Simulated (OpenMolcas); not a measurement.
# Rh⁵⁺ with 4 ligands (oxide): CASSCF and CASPT2 levels and susceptibility, part 2 of 2

Which state of Rh⁵⁺ lies lowest among these ligands, how large is the field, and what χT follows?

OpenMolcas 26.06; ANO-RCC-VTZP, DKH2, active space 4 electrons in 5 orbitals (4d), orbitals: per spin and parity. Surroundings: 4 ligands (oxide) in tetrahedron coordination (Td) at 1.69 Å. A charge of +0.75 e stands 3.2 Å behind each ligand. Ligand basis ANO-RCC-VDZP. Earlier steps stand in the parts before.

## Step 7: CASPT2: IPEA 0.25, imaginary shift 0.1 (closed shells correlated: 4s 4p of the metal, with ligand shells; the Frozen line counts the rest)

Input file a.inp:

```
>>> COPY JOB001 $Project.JobIph
&CASPT2
Multistate=5 1 2 3 4 5
NoMult
Frozen=18
IPEA=0.25
Imaginary=0.1
MaxIter=60
WThr=0.0 0.3 0.05
PrWF=0.5
NoMix
>>> COPY JOB002 $Project.JobIph
&CASPT2
Multistate=45 1 2 3 4 5 6 7 8 9 10 11 12 13 14 15 16 17 18 19 20 21 22
23 24 25 26 27 28 29 30 31 32 33 34 35 36 37 38 39 40 41 42 43 44 45
NoMult
Frozen=18
IPEA=0.25
Imaginary=0.1
MaxIter=60
WThr=0.0 0.3 0.05
PrWF=0.5
NoMix
>>> COPY JOB003 $Project.JobIph
&CASPT2
Multistate=50 1 2 3 4 5 6 7 8 9 10 11 12 13 14 15 16 17 18 19 20 21 22
23 24 25 26 27 28 29 30 31 32 33 34 35 36 37 38 39 40 41 42 43 44 45 46
47 48 49 50
NoMult
Frozen=18
IPEA=0.25
Imaginary=0.1
MaxIter=60
WThr=0.0 0.3 0.05
PrWF=0.5
NoMix
```

Output:

```text
Orbital specifications:
      -----------------------

      Symmetry species                           1
                                                 a
      Frozen orbitals                           18
      Inactive orbitals                         20
      Active orbitals                            5
      Secondary orbitals                        81
      Deleted orbitals                           0
      Number of basis functions                124
Type of calculation                        SS-CASPT2
      Fock operator                              state-specific
      IPEA shift                                 0.25
      Real shift                                 0.00
      Imaginary shift                            0.10
      The input orbitals will be transformed to quasi-canonical
Reference energy:       -5080.3882994366
      E2 (Non-variational):      -1.6431094516
      Shift correction:          -0.0026020666
      E2 (Variational):          -1.6457115181
      Total energy:           -5082.0340109548
      Residual norm:              0.0000002288
      Reference weight:           0.65046
      Contributions to the CASPT2 correlation energy
      Active & Virtual Only:         -0.0240789275
      One Inactive Excited:          -0.3609917928
      Two Inactive Excited:          -1.2580387313
Reference energy:       -5080.3882994364
      E2 (Non-variational):      -1.6436539538
      Shift correction:          -0.0026093494
      E2 (Variational):          -1.6462633032
      Total energy:           -5082.0345627396
      Residual norm:              0.0000009456
      Reference weight:           0.65010
      Contributions to the CASPT2 correlation energy
      Active & Virtual Only:         -0.0241009453
      One Inactive Excited:          -0.3612286181
      Two Inactive Excited:          -1.2583243904
::    CASPT2 Root  1     Total energy:  -5082.03401095
::    CASPT2 Root  2     Total energy:  -5082.03456274
::    CASPT2 Root  3     Total energy:  -5082.03361221
::    CASPT2 Root  4     Total energy:  -5081.94686416
::    CASPT2 Root  5     Total energy:  -5081.94685921
Orbital specifications:
      -----------------------

      Symmetry species                           1
                                                 a
      Frozen orbitals                           18
      Inactive orbitals                         20
      Active orbitals                            5
      Secondary orbitals                        81
      Deleted orbitals                           0
      Number of basis functions                124
Type of calculation                        SS-CASPT2
      Fock operator                              state-specific
      IPEA shift                                 0.25
      Real shift                                 0.00
      Imaginary shift                            0.10
      The input orbitals will be transformed to quasi-canonical
Reference energy:       -5080.4167273545
      E2 (Non-variational):      -1.6424163035
      Shift correction:          -0.0023955853
      E2 (Variational):          -1.6448118887
      Total energy:           -5082.0615392432
      Residual norm:              0.0000008252
      Reference weight:           0.65647
      Contributions to the CASPT2 correlation energy
      Active & Virtual Only:         -0.0283717692
      One Inactive Excited:          -0.3525160327
      Two Inactive Excited:          -1.2615285015
Reference energy:       -5080.4167273543
      E2 (Non-variational):      -1.6417518139
      Shift correction:          -0.0023815056
      E2 (Variational):          -1.6441333195
      Total energy:           -5082.0608606738
      Residual norm:              0.0000007674
      Reference weight:           0.65689
      Contributions to the CASPT2 correlation energy
      Active & Virtual Only:         -0.0283034862
      One Inactive Excited:          -0.3523146366
      Two Inactive Excited:          -1.2611336911
::    CASPT2 Root  1     Total energy:  -5082.06153924
::    CASPT2 Root  2     Total energy:  -5082.06086067
::    CASPT2 Root  3     Total energy:  -5082.06152648
::    CASPT2 Root  4     Total energy:  -5082.05656382
::    CASPT2 Root  5     Total energy:  -5082.05665201
::    CASPT2 Root  6     Total energy:  -5082.05528413
::    CASPT2 Root  7     Total energy:  -5082.01143114
::    CASPT2 Root  8     Total energy:  -5082.01185760
::    CASPT2 Root  9     Total energy:  -5082.00568185
::    CASPT2 Root 10     Total energy:  -5082.00513612
::    CASPT2 Root 11     Total energy:  -5082.00550224
::    CASPT2 Root 12     Total energy:  -5082.00851604
::    CASPT2 Root 13     Total energy:  -5082.00642392
::    CASPT2 Root 14     Total energy:  -5082.00842184
::    CASPT2 Root 15     Total energy:  -5082.00107665
::    CASPT2 Root 16     Total energy:  -5082.00115259
::    CASPT2 Root 17     Total energy:  -5082.00123786
::    CASPT2 Root 18     Total energy:  -5082.00182205
::    CASPT2 Root 19     Total energy:  -5082.00202877
::    CASPT2 Root 20     Total energy:  -5081.99868119
::    CASPT2 Root 21     Total energy:  -5081.98279071
::    CASPT2 Root 22     Total energy:  -5081.96913761
::    CASPT2 Root 23     Total energy:  -5081.96713937
::    CASPT2 Root 24     Total energy:  -5081.96937479
::    CASPT2 Root 25     Total energy:  -5081.93895300
::    CASPT2 Root 26     Total energy:  -5081.93886186
::    CASPT2 Root 27     Total energy:  -5081.93847224
::    CASPT2 Root 28     Total energy:  -5081.93340327
::    CASPT2 Root 29     Total energy:  -5081.93347598
::    CASPT2 Root 30     Total energy:  -5081.93605842
Orbital specifications:
      -----------------------

      Symmetry species                           1
                                                 a
      Frozen orbitals                           18
      Inactive orbitals                         20
      Active orbitals                            5
      Secondary orbitals                        81
      Deleted orbitals                           0
      Number of basis functions                124
Type of calculation                        SS-CASPT2
      Fock operator                              state-specific
      IPEA shift                                 0.25
      Real shift                                 0.00
      Imaginary shift                            0.10
      The input orbitals will be transformed to quasi-canonical
Reference energy:       -5080.4801446665
      E2 (Non-variational):      -1.6220677963
      Shift correction:          -0.0021169953
      E2 (Variational):          -1.6241847916
      Total energy:           -5082.1043294581
      Residual norm:              0.0000008340
      Reference weight:           0.66766
      Contributions to the CASPT2 correlation energy
      Active & Virtual Only:         -0.0289033759
      One Inactive Excited:          -0.3447332354
      Two Inactive Excited:          -1.2484311850
Reference energy:       -5080.3969838899
      E2 (Non-variational):      -1.6577249675
      Shift correction:          -0.0025737469
      E2 (Variational):          -1.6602987144
      Total energy:           -5082.0572826043
      Residual norm:              0.0000001683
      Reference weight:           0.65024
      Contributions to the CASPT2 correlation energy
      Active & Virtual Only:         -0.0277367100
      One Inactive Excited:          -0.3605599558
      Two Inactive Excited:          -1.2694283017
::    CASPT2 Root  1     Total energy:  -5082.10432946
::    CASPT2 Root  2     Total energy:  -5082.05728260
::    CASPT2 Root  3     Total energy:  -5082.05935626
::    CASPT2 Root  4     Total energy:  -5082.05684171
::    CASPT2 Root  5     Total energy:  -5082.04175171
::    CASPT2 Root  6     Total energy:  -5082.04152710
::    CASPT2 Root  7     Total energy:  -5082.03991080
::    CASPT2 Root  8     Total energy:  -5081.99589482
::    CASPT2 Root  9     Total energy:  -5081.99699326
::    CASPT2 Root 10     Total energy:  -5081.99931847
::    CASPT2 Root 11     Total energy:  -5081.99954050
::    CASPT2 Root 12     Total energy:  -5081.99897838
::    CASPT2 Root 13     Total energy:  -5081.99957923
::    CASPT2 Root 14     Total energy:  -5081.99353683
::    CASPT2 Root 15     Total energy:  -5081.98442194
::    CASPT2 Root 16     Total energy:  -5081.98472947
::    CASPT2 Root 17     Total energy:  -5081.98513413
::    CASPT2 Root 18     Total energy:  -5081.98732128
::    CASPT2 Root 19     Total energy:  -5081.98623637
::    CASPT2 Root 20     Total energy:  -5081.98732759
::    CASPT2 Root 21     Total energy:  -5081.97231009
::    CASPT2 Root 22     Total energy:  -5081.97218454
::    CASPT2 Root 23     Total energy:  -5081.95539099
::    CASPT2 Root 24     Total energy:  -5081.95539048
::    CASPT2 Root 25     Total energy:  -5081.95582328
::    CASPT2 Root 26     Total energy:  -5081.94692686
::    CASPT2 Root 27     Total energy:  -5081.94592529
::    CASPT2 Root 28     Total energy:  -5081.93188026
::    CASPT2 Root 29     Total energy:  -5081.93332508
::    CASPT2 Root 30     Total energy:  -5081.93432308
```

This run took 10 min in all on 1 thread of Arm Neoverse V1, shared host.

SS-CASPT2: lowest energy less the reference's lowest, -1.6242 hartree; reference weights 0.574 to 0.668, a spread that points to intruder states, a small active space or orbitals unfit for some roots.

States without spin-orbit coupling:

```tsv
state	degeneracy	E (cm-1)
1A1	1	0
triplet	3	9442
singlet	3	10206
triplet	3	10571
singlet	3	13885
5T2	3	15422
3E	2	20342
triplet	3	21189
triplet	3	21704
triplet	3	22644
triplet	3	22712
singlet	3	23037
singlet	1	23047
1E	2	23678
singlet	1	24316
singlet	3	25759
singlet	3	26242
triplet	1	26675
1E	2	28989
triplet	3	29800
singlet	3	32657
5E	2	34560
1E	2	34656
triplet	3	36338
```

With spin-orbit coupling:

```json
{"E (cm-1)": "0", "Degeneracy": "1", "2S+1": "1"}
{"E (cm-1)": "9300", "Degeneracy": "1", "2S+1": "3"}
{"E (cm-1)": "9370", "Degeneracy": "3", "2S+1": "3"}
{"E (cm-1)": "9810", "Degeneracy": "3", "2S+1": "3"}
{"E (cm-1)": "9830", "Degeneracy": "2", "2S+1": "3"}
{"E (cm-1)": "10260", "Degeneracy": "3", "2S+1": "1"}
{"E (cm-1)": "10480", "Degeneracy": "1", "2S+1": "3"}
{"E (cm-1)": "10680", "Degeneracy": "3", "2S+1": "3"}
{"E (cm-1)": "11100", "Degeneracy": "2", "2S+1": "3"}
{"E (cm-1)": "11280", "Degeneracy": "3", "2S+1": "3"}
{"E (cm-1)": "14130", "Degeneracy": "3", "2S+1": "1"}
{"E (cm-1)": "15860", "Degeneracy": "3", "2S+1": "5"}
{"E (cm-1)": "15910", "Degeneracy": "3", "2S+1": "5"}
{"E (cm-1)": "16020", "Degeneracy": "1", "2S+1": "5"}
{"E (cm-1)": "16170", "Degeneracy": "3", "2S+1": "5"}
{"E (cm-1)": "16200", "Degeneracy": "2", "2S+1": "5"}
{"E (cm-1)": "16250", "Degeneracy": "3", "2S+1": "5"}
{"E (cm-1)": "20860", "Degeneracy": "3", "2S+1": "3"}
{"E (cm-1)": "20880", "Degeneracy": "3", "2S+1": "3"}
{"E (cm-1)": "21570", "Degeneracy": "2", "2S+1": "3"}
{"E (cm-1)": "21580", "Degeneracy": "3", "2S+1": "3"}
{"E (cm-1)": "21650", "Degeneracy": "1", "2S+1": "3"}
{"E (cm-1)": "21680", "Degeneracy": "3", "2S+1": "3"}
{"E (cm-1)": "22150", "Degeneracy": "1", "2S+1": "3"}
```

Powder χT (cm³ K/mol): 0.00 at 2 K, 0.00 at 5 K, 0.00 at 10 K, 0.00 at 20 K, 0.00 at 50 K, 0.01 at 100 K, 0.01 at 150 K, 0.02 at 200 K, 0.02 at 250 K, 0.03 at 300 K.

## Step 8: The methods side by side

A. CASSCF
B. SS-CASPT2, IPEA 0.25, imaginary shift 0.1 (closed shells correlated: 4s 4p of the metal, with ligand shells; the Frozen line counts the rest)

```tsv
method	ground state	first state of that spin (cm-1)	first gap with spin-orbit (cm-1)	χT at 300 K
A	1A1	singlet 18250	13599.5	0.01
B	1A1	singlet 10210	9302.6	0.03
```

## Step 9: What came out

The summary covers parts 1 to 2.

| quantity | value |
| --- | --- |
| method | SS-CASPT2, IPEA 0.25, imaginary shift 0.1 (closed shells correlated: 4s 4p of the metal, with ligand shells; the Frozen line counts the rest) |
| spin-free ground state | 1A1, 1-fold in its orbital part |
| first state of the same spin within the active space | singlet at 10200 cm⁻¹ |
| lowest level | 1-fold |
| next level | 9302.6 cm⁻¹ |
| χT at 300 K | 0.03 cm³ K/mol |
| effective moment at 300 K | 0.45 μB |

Cost by method:

```tsv
method	time of its own steps	time with the reference
A. CASSCF	76 s	76 s
B. SS-CASPT2, IPEA 0.25, imaginary shift 0.1, +4s 4p	10 min	11 min
```

Times are of one thread on a shared host.

What this shows: The spin-free ground state (1A1) is 1-fold and has less than the highest spin computed. CASPT2 does not keep the components of a term degenerate, and the means are used. Reference weights range from 0.57 to 0.67, which points to intruder states or a small active space for some roots. The bonds are covalent and no ligand orbital is active, so the numbers are rough. Bare point charges leave oxide and sulfide ligands too diffuse, so the field comes out too small.
